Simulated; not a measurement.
# C2H8InN: two geometries relaxed, part 2 of 2

Are the two ends of the inversion of the pyramid at N4 separate minima, and which lies lower? Each is relaxed from a guess. SMILES of the start: [CH3][In]([CH3])[NH2].

RHF/def2-SVP.

## Step 3: Relaxing end B

The second end starts from a geometry with the move made by hand.

File input.yaml:

```yaml
crystal:
  periodic: [false, false, false]
  atoms:
    - { symbol: C, position_ang: [-0.69975, 1.80338, -1.02326] }
    - { symbol: In, position_ang: [-0.07712, -0.08897, -0.01169] }
    - { symbol: C, position_ang: [1.54966, -0.4459, 1.4768] }
    - { symbol: "N", position_ang: [-0.95318, -1.79056, -0.75529] }
    - { symbol: H, position_ang: [0.18212, 2.34527, -1.3604] }
    - { symbol: H, position_ang: [-1.26197, 2.43574, -0.33834] }
    - { symbol: H, position_ang: [-1.32217, 1.5515, -1.87969] }
    - { symbol: H, position_ang: [1.14513, -0.43845, 2.48765] }
    - { symbol: H, position_ang: [1.98765, -1.42108, 1.27311] }
    - { symbol: H, position_ang: [2.31385, 0.32402, 1.3931] }
    - { symbol: H, position_ang: [-1.31319, -1.73111, -1.7014] }
    - { symbol: H, position_ang: [-0.3979, -2.63738, -0.70506] }
basis:
  gaussian: { orbitals: def2-SVP }
hamiltonian:
  xc: hf
relax:
  f_tol: 0.015
  max_steps: 40
```

Command:

```
$ dft run input.yaml --threads 1 --pin off --max-ram 2048MiB --backend cpu --events-out ev --progress --plain --runs-dir out
```

Log:

```text
Warning: RAYON_NUM_THREADS=1 ignored (pool sized by the plan → 1); use --threads N
The last accepted step is kept in <dir> (removed where the run ends without a failure and the disk answers)
Engine: dft, x86_64-unknown-linux-gnu
Functional definition: HF
  exchange = exact_x
  correlation = 0
1293 factors; integrals over basis functions are off by at most 3.4e-4 eV
mean field evaluation 1: about -8810.0561 eV, gradient 4.2e1 eV
mean field evaluation 2: about -8810.1567 eV, gradient 4.2e1 eV
mean field evaluation 4: about -8814.5223 eV, gradient 3.6e0 eV
mean field evaluation 8: about -8814.5767 eV, gradient 1.5e-4 eV
mean field -8814.57669495 eV, -323.9297188047 hartree, gradient 1.6e-5 eV, S^2 0.000000; 0 other end points of the search recorded, 0 dependent functions left out
the calculation of the forces begins
reference -8814.57669495 eV, -323.9297188047 hartree; 24, 24 occupied and 84, 84 virtual orbitals, 1293 factors
relax step   1: F+E_penalty+E_count = -8814.57669495 eV  Δ(F+E_penalty+E_count) = +0.000e0 eV  max|allowed force component| = 6.491e-1 eV/Å  Δτ_max = 0.0000 Å  (34 SCF iters, accepted)
these checks for a lower state are left out or cut short: starts, cluster_reference, orbital_swaps, neighbouring_geometries, increment
1293 factors; integrals over basis functions are off by at most 3.4e-4 eV
mean field evaluation 16: about -8814.6351 eV, gradient 3.3e-3 eV
mean field -8814.63507222 eV, -323.9318641297 hartree, gradient 3.2e-5 eV, S^2 0.000000; 0 other end points of the search recorded, 0 dependent functions left out
the calculation of the forces begins
reference -8814.63507222 eV, -323.9318641297 hartree; 24, 24 occupied and 84, 84 virtual orbitals, 1293 factors
relax step   2: F+E_penalty+E_count = -8814.63507222 eV  Δ(F+E_penalty+E_count) = -5.838e-2 eV  max|allowed force component| = 9.314e-1 eV/Å  Δτ_max = 0.1779 Å  (32 SCF iters, accepted)
these checks for a lower state are left out or cut short: starts, cluster_reference, orbital_swaps, neighbouring_geometries, increment
1293 factors; integrals over basis functions are off by at most 3.4e-4 eV
mean field -8814.68160603 eV, -323.9335742158 hartree, gradient 3.8e-5 eV, S^2 0.000000; 0 other end points of the search recorded, 0 dependent functions left out
the calculation of the forces begins
reference -8814.68160603 eV, -323.9335742158 hartree; 24, 24 occupied and 84, 84 virtual orbitals, 1293 factors
relax step   3: F+E_penalty+E_count = -8814.68160603 eV  Δ(F+E_penalty+E_count) = -4.653e-2 eV  max|allowed force component| = 5.440e-1 eV/Å  Δτ_max = 0.0658 Å  (33 SCF iters, accepted)
these checks for a lower state are left out or cut short: starts, cluster_reference, orbital_swaps, neighbouring_geometries, increment
1293 factors; integrals over basis functions are off by at most 3.4e-4 eV
mean field evaluation 32: about -8814.7048 eV, gradient 2.9e-5 eV
mean field -8814.70482004 eV, -323.9344273149 hartree, gradient 2.9e-5 eV, S^2 0.000000; 0 other end points of the search recorded, 0 dependent functions left out
the calculation of the forces begins
reference -8814.70482004 eV, -323.9344273149 hartree; 24, 24 occupied and 84, 84 virtual orbitals, 1293 factors
relax step   4: F+E_penalty+E_count = -8814.70482004 eV  Δ(F+E_penalty+E_count) = -2.321e-2 eV  max|allowed force component| = 6.962e-2 eV/Å  Δτ_max = 0.1285 Å  (32 SCF iters, accepted)
these checks for a lower state are left out or cut short: starts, cluster_reference, orbital_swaps, neighbouring_geometries, increment
1293 factors; integrals over basis functions are off by at most 3.4e-4 eV
mean field -8814.70554100 eV, -323.9344538097 hartree, gradient 3.7e-5 eV, S^2 0.000000; 0 other end points of the search recorded, 0 dependent functions left out
the calculation of the forces begins
reference -8814.70554100 eV, -323.9344538097 hartree; 24, 24 occupied and 84, 84 virtual orbitals, 1293 factors
relax step   5: F+E_penalty+E_count = -8814.70554100 eV  Δ(F+E_penalty+E_count) = -7.210e-4 eV  max|allowed force component| = 1.531e-2 eV/Å  Δτ_max = 0.0468 Å  (32 SCF iters, accepted)
these checks for a lower state are left out or cut short: starts, cluster_reference, orbital_swaps, neighbouring_geometries, increment
1293 factors; integrals over basis functions are off by at most 3.4e-4 eV
mean field -8814.70588678 eV, -323.9344665169 hartree, gradient 3.7e-5 eV, S^2 0.000000; 0 other end points of the search recorded, 0 dependent functions left out
the calculation of the forces begins
reference -8814.70588678 eV, -323.9344665169 hartree; 24, 24 occupied and 84, 84 virtual orbitals, 1293 factors
relax step   6: F+E_penalty+E_count = -8814.70588678 eV  Δ(F+E_penalty+E_count) = -3.458e-4 eV  max|allowed force component| = 2.272e-3 eV/Å  Δτ_max = 0.0207 Å  (33 SCF iters, accepted)
these checks for a lower state are left out or cut short: starts, cluster_reference, orbital_swaps, neighbouring_geometries, increment
1293 factors; integrals over basis functions are off by at most 3.4e-4 eV
mean field -8814.70600789 eV, -323.9344709678 hartree, gradient 3.7e-5 eV, S^2 0.000000; 0 other end points of the search recorded, 0 dependent functions left out
the calculation of the forces begins
reference -8814.70600789 eV, -323.9344709678 hartree; 24, 24 occupied and 84, 84 virtual orbitals, 1293 factors
relax step   7: F+E_penalty+E_count = -8814.70600789 eV  Δ(F+E_penalty+E_count) = -1.211e-4 eV  max|allowed force component| = 9.711e-3 eV/Å  Δτ_max = 0.0219 Å  (32 SCF iters, accepted)
these checks for a lower state are left out or cut short: starts, cluster_reference, orbital_swaps, neighbouring_geometries, increment
1293 factors; integrals over basis functions are off by at most 3.5e-4 eV
mean field -8814.70609235 eV, -323.9344740716 hartree, gradient 3.7e-5 eV, S^2 0.000000; 0 other end points of the search recorded, 0 dependent functions left out
the calculation of the forces begins
reference -8814.70609235 eV, -323.9344740716 hartree; 24, 24 occupied and 84, 84 virtual orbitals, 1293 factors
relax step   8: F+E_penalty+E_count = -8814.70609235 eV  Δ(F+E_penalty+E_count) = -8.446e-5 eV  max|allowed force component| = 2.078e-2 eV/Å  Δτ_max = 0.0239 Å  (32 SCF iters, accepted)
these checks for a lower state are left out or cut short: starts, cluster_reference, orbital_swaps, neighbouring_geometries, increment
1293 factors; integrals over basis functions are off by at most 3.5e-4 eV
mean field evaluation 64: about -8814.7062 eV, gradient 5.5e-4 eV
mean field -8814.70618135 eV, -323.9344773421 hartree, gradient 3.7e-5 eV, S^2 0.000000; 0 other end points of the search recorded, 0 dependent functions left out
the calculation of the forces begins
reference -8814.70618135 eV, -323.9344773421 hartree; 24, 24 occupied and 84, 84 virtual orbitals, 1293 factors
relax step   9: F+E_penalty+E_count = -8814.70618135 eV  Δ(F+E_penalty+E_count) = -8.900e-5 eV  max|allowed force component| = 4.097e-2 eV/Å  Δτ_max = 0.0284 Å  (32 SCF iters, accepted)
these checks for a lower state are left out or cut short: starts, cluster_reference, orbital_swaps, neighbouring_geometries, increment
1293 factors; integrals over basis functions are off by at most 3.5e-4 eV
mean field -8814.70630117 eV, -323.9344817456 hartree, gradient 1.2e-5 eV, S^2 0.000000; 0 other end points of the search recorded, 0 dependent functions left out
the calculation of the forces begins
reference -8814.70630117 eV, -323.9344817456 hartree; 24, 24 occupied and 84, 84 virtual orbitals, 1293 factors
relax step  10: F+E_penalty+E_count = -8814.70630117 eV  Δ(F+E_penalty+E_count) = -1.198e-4 eV  max|allowed force component| = 4.298e-2 eV/Å  Δτ_max = 0.0151 Å  (26 SCF iters, accepted)
these checks for a lower state are left out or cut short: starts, cluster_reference, orbital_swaps, neighbouring_geometries, increment
1293 factors; integrals over basis functions are off by at most 3.5e-4 eV
mean field -8814.70647149 eV, -323.9344880045 hartree, gradient 3.7e-5 eV, S^2 0.000000; 0 other end points of the search recorded, 0 dependent functions left out
the calculation of the forces begins
reference -8814.70647149 eV, -323.9344880045 hartree; 24, 24 occupied and 84, 84 virtual orbitals, 1293 factors
relax step  11: F+E_penalty+E_count = -8814.70647149 eV  Δ(F+E_penalty+E_count) = -1.703e-4 eV  max|allowed force component| = 3.852e-2 eV/Å  Δτ_max = 0.0279 Å  (32 SCF iters, accepted)
these checks for a lower state are left out or cut short: starts, cluster_reference, orbital_swaps, neighbouring_geometries, increment
1293 factors; integrals over basis functions are off by at most 3.6e-4 eV
mean field -8814.70656695 eV, -323.9344915127 hartree, gradient 3.7e-5 eV, S^2 0.000000; 0 other end points of the search recorded, 0 dependent functions left out
the calculation of the forces begins
reference -8814.70656695 eV, -323.9344915127 hartree; 24, 24 occupied and 84, 84 virtual orbitals, 1293 factors
relax step  12: F+E_penalty+E_count = -8814.70656695 eV  Δ(F+E_penalty+E_count) = -9.546e-5 eV  max|allowed force component| = 5.395e-2 eV/Å  Δτ_max = 0.0394 Å  (32 SCF iters, accepted)
these checks for a lower state are left out or cut short: starts, cluster_reference, orbital_swaps, neighbouring_geometries, increment
1293 factors; integrals over basis functions are off by at most 3.6e-4 eV
mean field -8814.70663082 eV, -323.9344938598 hartree, gradient 1.8e-5 eV, S^2 0.000000; 0 other end points of the search recorded, 0 dependent functions left out
the calculation of the forces begins
reference -8814.70663082 eV, -323.9344938598 hartree; 24, 24 occupied and 84, 84 virtual orbitals, 1293 factors
relax step  13: F+E_penalty+E_count = -8814.70663082 eV  Δ(F+E_penalty+E_count) = -6.387e-5 eV  max|allowed force component| = 5.426e-2 eV/Å  Δτ_max = 0.0181 Å  (25 SCF iters, accepted)
these checks for a lower state are left out or cut short: starts, cluster_reference, orbital_swaps, neighbouring_geometries, increment
1293 factors; integrals over basis functions are off by at most 3.6e-4 eV
mean field evaluation 96: about -8814.7068 eV, gradient 6.2e-4 eV
mean field -8814.70676581 eV, -323.9344988207 hartree, gradient 2.5e-5 eV, S^2 0.000000; 0 other end points of the search recorded, 0 dependent functions left out
the calculation of the forces begins
reference -8814.70676581 eV, -323.9344988207 hartree; 24, 24 occupied and 84, 84 virtual orbitals, 1293 factors
relax step  14: F+E_penalty+E_count = -8814.70676581 eV  Δ(F+E_penalty+E_count) = -1.350e-4 eV  max|allowed force component| = 3.758e-2 eV/Å  Δτ_max = 0.0110 Å  (25 SCF iters, accepted)
these checks for a lower state are left out or cut short: starts, cluster_reference, orbital_swaps, neighbouring_geometries, increment
1293 factors; integrals over basis functions are off by at most 3.6e-4 eV
mean field -8814.70688796 eV, -323.9345033096 hartree, gradient 2.4e-5 eV, S^2 0.000000; 0 other end points of the search recorded, 0 dependent functions left out
the calculation of the forces begins
reference -8814.70688796 eV, -323.9345033096 hartree; 24, 24 occupied and 84, 84 virtual orbitals, 1293 factors
relax step  15: F+E_penalty+E_count = -8814.70688796 eV  Δ(F+E_penalty+E_count) = -1.221e-4 eV  max|allowed force component| = 1.211e-2 eV/Å  Δτ_max = 0.0207 Å  (25 SCF iters, accepted)
these checks for a lower state are left out or cut short: starts, cluster_reference, orbital_swaps, neighbouring_geometries, increment
1293 factors; integrals over basis functions are off by at most 3.6e-4 eV
mean field -8814.70697703 eV, -323.9345065827 hartree, gradient 3.7e-5 eV, S^2 0.000000; 0 other end points of the search recorded, 0 dependent functions left out
the calculation of the forces begins
reference -8814.70697703 eV, -323.9345065827 hartree; 24, 24 occupied and 84, 84 virtual orbitals, 1293 factors
relax step  16: F+E_penalty+E_count = -8814.70697703 eV  Δ(F+E_penalty+E_count) = -8.907e-5 eV  max|allowed force component| = 1.558e-2 eV/Å  Δτ_max = 0.0403 Å  (32 SCF iters, accepted)
these checks for a lower state are left out or cut short: starts, cluster_reference, orbital_swaps, neighbouring_geometries, increment
1293 factors; integrals over basis functions are off by at most 3.6e-4 eV
mean field -8814.70702846 eV, -323.9345084727 hartree, gradient 3.7e-5 eV, S^2 0.000000; 0 other end points of the search recorded, 0 dependent functions left out
the calculation of the forces begins
reference -8814.70702846 eV, -323.9345084727 hartree; 24, 24 occupied and 84, 84 virtual orbitals, 1293 factors
relax step  17: F+E_penalty+E_count = -8814.70702846 eV  Δ(F+E_penalty+E_count) = -5.143e-5 eV  max|allowed force component| = 2.669e-2 eV/Å  Δτ_max = 0.0238 Å  (32 SCF iters, accepted)
these checks for a lower state are left out or cut short: starts, cluster_reference, orbital_swaps, neighbouring_geometries, increment
1293 factors; integrals over basis functions are off by at most 3.6e-4 eV
mean field -8814.70708417 eV, -323.9345105201 hartree, gradient 2.6e-5 eV, S^2 0.000000; 0 other end points of the search recorded, 0 dependent functions left out
the calculation of the forces begins
reference -8814.70708417 eV, -323.9345105201 hartree; 24, 24 occupied and 84, 84 virtual orbitals, 1293 factors
relax step  18: F+E_penalty+E_count = -8814.70708417 eV  Δ(F+E_penalty+E_count) = -5.571e-5 eV  max|allowed force component| = 1.301e-2 eV/Å  Δτ_max = 0.0143 Å  (25 SCF iters, accepted)
1293 factors; integrals over basis functions are off by at most 3.6e-4 eV
mean field evaluation 128: about -8810.1847 eV, gradient 4.3e1 eV
mean field -8814.70708417 eV, -323.9345105201 hartree, gradient 2.6e-5 eV, S^2 0.000000; 1 other end points of the search recorded, 0 dependent functions left out
the calculation of the forces begins
reference -8814.70708417 eV, -323.9345105201 hartree; 24, 24 occupied and 84, 84 virtual orbitals, 1293 factors
Total energy: -8814.70708417 eV, -323.9345105201 hartree
Atom 0 at    -0.685745     1.778900    -0.949501 Å, force    -0.000985    -0.000109    -0.000296 eV/Å
Atom 1 at     0.048088    -0.118653    -0.152249 Å, force    -0.002748    -0.001462     0.001468 eV/Å
Atom 2 at     1.509471    -0.399063     1.448091 Å, force     0.000558    -0.001599     0.004306 eV/Å
Atom 3 at    -0.715708    -1.807758    -0.987137 Å, force     0.000664    -0.000050    -0.000511 eV/Å
Atom 4 at     0.137746     2.362712    -1.366561 Å, force    -0.000669     0.000984    -0.000368 eV/Å
Atom 5 at    -1.147737     2.375430    -0.159783 Å, force     0.001314    -0.002134    -0.001938 eV/Å
Atom 6 at    -1.424574     1.615296    -1.735318 Å, force     0.001002     0.001035     0.001618 eV/Å
Atom 7 at     1.097270    -0.060319     2.401770 Å, force     0.007000    -0.004704    -0.010857 eV/Å
Atom 8 at     1.785253    -1.450182     1.547575 Å, force    -0.001236     0.013007     0.001803 eV/Å
Atom 9 at     2.414303     0.180678     1.253295 Å, force    -0.006123    -0.007088     0.003831 eV/Å
Atom 10 at    -1.396341    -1.828567    -1.721994 Å, force     0.002046    -0.000430     0.002539 eV/Å
Atom 11 at    -0.468896    -2.742013    -0.722660 Å, force    -0.000823     0.002551    -0.001594 eV/Å
Dipole moment:     0.011294     0.026829     0.014227 e Å
```

It took 3.1 min on 1 thread of an x86-64 CPU, shared host; peak memory 0.24 GiB.

Step by step:

| step | energy from step 1 (eV) | largest force component (eV/Å) |
| --- | --- | --- |
| 1 | 0.0000 | 0.6491 |
| 2 | -0.0584 | 0.9314 |
| 3 | -0.1049 | 0.5440 |
| 4 | -0.1281 | 0.0696 |
| 5 | -0.1288 | 0.0153 |
| 6 | -0.1292 | 0.0023 |
| 7 | -0.1293 | 0.0097 |
| 8 | -0.1294 | 0.0208 |
| 9 | -0.1295 | 0.0410 |
| 10 | -0.1296 | 0.0430 |
| 11 | -0.1298 | 0.0385 |
| 12 | -0.1299 | 0.0539 |
| 13 | -0.1299 | 0.0543 |
| 14 | -0.1301 | 0.0376 |
| 15 | -0.1302 | 0.0121 |
| 16 | -0.1303 | 0.0156 |
| 17 | -0.1303 | 0.0267 |
| 18 | -0.1304 | 0.0130 |

Step 1 is the start.

After: Bond lengths: C1–In2 2.185 Å, In2–C3 2.185 Å, In2–N4 2.033 Å, C1–H5 1.092 Å, C1–H6 1.092 Å, C1–H7 1.091 Å, C3–H8 1.093 Å, C3–H9 1.091 Å, C3–H10 1.092 Å, N4–H11 1.002 Å, N4–H12 1.002 Å. Angles (14 of 18 angles, heavy atoms first): C1–In2–C3 127.1°, C1–In2–N4 116.5°, C3–In2–N4 116.4°, In2–C1–H5 110.5°, In2–C1–H6 110.6°, In2–C1–H7 111.1°, In2–C3–H8 110.3°, In2–C3–H9 111.1°, In2–C3–H10 110.8°, In2–N4–H11 125.0°, In2–N4–H12 125.0°, H5–C1–H6 107.6°, H5–C1–H7 108.4°, H6–C1–H7 108.4°.

## Step 4: Summary of results

The summary covers parts 1 to 2.

```
                           quantity                     value
                              end A  11 moves, 0.110 eV lower
                              end B  17 moves, 0.130 eV lower
largest difference between the ends                    0.17 Å
            end B relative to end A                 -0.001 eV
```

What this shows: The two relaxations end at one structure, within 0.17 Å: no second minimum was found from this start, which doesn't rule one out.
